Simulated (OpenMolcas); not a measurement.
**BHOF2 (difluorohydroxyborane) at HF/6-31G(d) (RICD fitting, spherical functions, fitting threshold 0.001)**

What is the vertical ionisation energy of BHOF2 (difluorohydroxyborane) at HF/6-31G* (RICD fitting, spherical functions, fitting threshold 0.001)? 

The results are computed with OpenMolcas 26.06.

## 1. Starting point

BHOF2: 5 atoms, total charge 0, spin state singlet. As SMILES, `OB(F)F`. The shape is that of a GFN2-xTB optimisation.

Bond lengths: O1–B2 1.319 Å, B2–F3 1.314 Å, B2–F4 1.327 Å, O1–H5 0.958 Å. Angles: O1–B2–F3 121.0°, O1–B2–F4 123.1°, F3–B2–F4 115.9°, B2–O1–H5 117.7°.

## 2. Energy and gradient at HF/6-31G(d) (RICD fitting, spherical functions, fitting threshold 0.001)

input.xyz

```xyz
5

O      0.031910     0.983470     0.158720
B      0.104930    -0.333240     0.136890
F      0.724520    -0.991730     1.090370
F     -0.428080    -1.073520    -0.827330
H     -0.433280     1.415020    -0.558650
```

job.inp

```
&gateway
baslib
$CurrDir
coord
input.xyz
basis
6-31Gs
group
NoSym
ricd
acd
cdthreshold
0.001
&seward
&scf
prorbitals
1 1
&alaska
```

The basis set 6-31G* is read from a file made from the Basis Set Exchange's data (not shown).

Run with:

```
$ export MOLCAS_MEM=1860
$ pymolcas job.inp > job.log
```

The program printed:

```text
--- Start Module: gateway ---
[...]
--- Stop Module: gateway /rc=_RC_ALL_IS_WELL_ ---
[...]
      Basis functions           58
[...]
--- Start Module: scf ---
[...]
       Convergence after  10 Iterations
[...]
::    Total SCF energy                               -299.1900269995
[...]
      Total spin, S                                     0.0000000000
[...]
      Total electronic charge=   32.000000
      Total            charge=   -0.000000
[...]
      Dipole Moment (debye):
      Origin of the operator (angstrom)=    0.1039   -0.3901    0.1285
                   X= -9.6685E-01               Y=  1.5799E+00               Z= -1.4132E+00           Total=  2.3298E+00
      Quadrupole Moment (debye*angstrom):
[...]
--- Stop Module: scf /rc=_RC_ALL_IS_WELL_ ---
--- Start Module: alaska ---
[...]
 *              Molecular gradients               *
 **************************************************
  Irreducible representation: a
 ------------------------------------------------------------------------------------------
                              X                       Y                       Z
 ------------------------------------------------------------------------------------------
  O1                5.19974338112894E-03   -2.25364851547933E-02    5.85779743002623E-03
  B2                7.77887981934094E-04    2.62180556216515E-02    4.42137874883766E-03
  F3                4.49192412794730E-04   -5.69122710053271E-03    8.62667385597149E-05
  F4               -6.76590899591822E-04   -7.49220016313146E-03   -2.07427198388288E-03
  H5               -5.75023287627863E-03    9.50185679682436E-03   -8.29117093352849E-03
 ------------------------------------------------------------------------------------------
--- Stop Module: alaska /rc=_RC_ALL_IS_WELL_ ---
[...]
```

Wall time 2.5 s (1 thread of Arm Neoverse V1, shared host); peak memory 0.17 GiB.

## 3. The doublet cation at the same level

input.xyz is that of step 2.

job.input

```
&GATEWAY
 BasLib=$CurrDir
 Coord=input.xyz
 Basis=6-31Gs
 Group=NoSym
 RICD
 aCD
 CDThreshold=0.001

&SEWARD

&SCF
 UHF
 Charge=1
 Spin=2
 PrOrbitals=1 1

&ALASKA
```

The basis set 6-31G* is read from a file made from the Basis Set Exchange's data (not shown).

Run with:

```
$ export MOLCAS_MEM=1860
$ pymolcas job.input > job.log
```

The program printed:

```text
--- Start Module: gateway ---
[...]
--- Stop Module: gateway /rc=_RC_ALL_IS_WELL_ ---
[...]
      Basis functions           58
[...]
--- Start Module: scf ---
[...]
       Convergence after  18 Iterations
[...]
::    Total SCF energy                               -298.7236297091
[...]
      Total spin, S                                     0.5030078970
[...]
      Total electronic charge=   31.000000
      Total            charge=    1.000000
[...]
      Dipole Moment (debye):
      Origin of the operator (angstrom)=    0.1039   -0.3901    0.1285
                   X= -1.4160E+00               Y=  6.3658E+00               Z= -1.6299E+00           Total=  6.7219E+00
      Center of Charge (angstrom)
[...]
--- Stop Module: scf /rc=_RC_ALL_IS_WELL_ ---
[...]
--- Start Module: alaska ---
[...]
 *              Molecular gradients               *
 **************************************************
  Irreducible representation: a
 ------------------------------------------------------------------------------------------
                              X                       Y                       Z
 ------------------------------------------------------------------------------------------
  O1               -2.69766660703996E-03   -1.26926920091643E-01   -1.78507835618316E-02
  B2               -1.74836668342364E-02    2.41707346825444E-01   -2.51615530956331E-03
  F3                1.74520186516052E-02   -4.43874321077207E-02    2.39067114693725E-02
  F4               -1.19175176699304E-02   -5.09476966254265E-02   -2.53132512018741E-02
  H5                1.46468324595603E-02   -1.94452980006634E-02    2.17734786039552E-02
 ------------------------------------------------------------------------------------------
--- Stop Module: alaska /rc=_RC_ALL_IS_WELL_ ---
[...]
```

It took 3.9 s on 1 thread of Arm Neoverse V1, shared host; peak memory 0.17 GiB.

## 4. Outcome

Level: HF/6-31G* (RICD fitting, spherical functions, fitting threshold 0.001).

| quantity | value |
| --- | --- |
| singlet BHOF2: total energy | -299.19003 Eh |
| singlet BHOF2: dipole moment | 2.33 D |
| singlet BHOF2: HOMO energy | -15.27 eV |
| singlet BHOF2: LUMO energy | 5.60 eV |
| singlet BHOF2: HOMO–LUMO gap | 20.87 eV |
| singlet BHOF2: largest force on an atom | 1.368 eV/Å |
| doublet cation: total energy | -298.72363 Eh |
| doublet cation: HOMO energy (highest over α and β) | -24.09 eV |
| doublet cation: LUMO energy (lowest over α and β) | -10.62 eV |
| doublet cation: ⟨S²⟩ | 0.756 |
| doublet cation: largest force on an atom | 12.462 eV/Å |
| vertical ionisation energy (to the doublet cation) | 12.691 eV |

In words: The vertical ionisation energy comes to 12.69 eV (293 kcal/mol). The largest force (singlet BHOF2) is 1.37 eV/Å: the shape isn't a stationary point for this species at this level. The negative HOMO energy of the first species, 15.27 eV, lies 2.58 eV above that difference. Mulliken charges (singlet BHOF2) run from -0.71 on O1 to +1.01 on B2. Mulliken charges (doublet cation) run from -0.30 on F4 to +1.08 on B2.
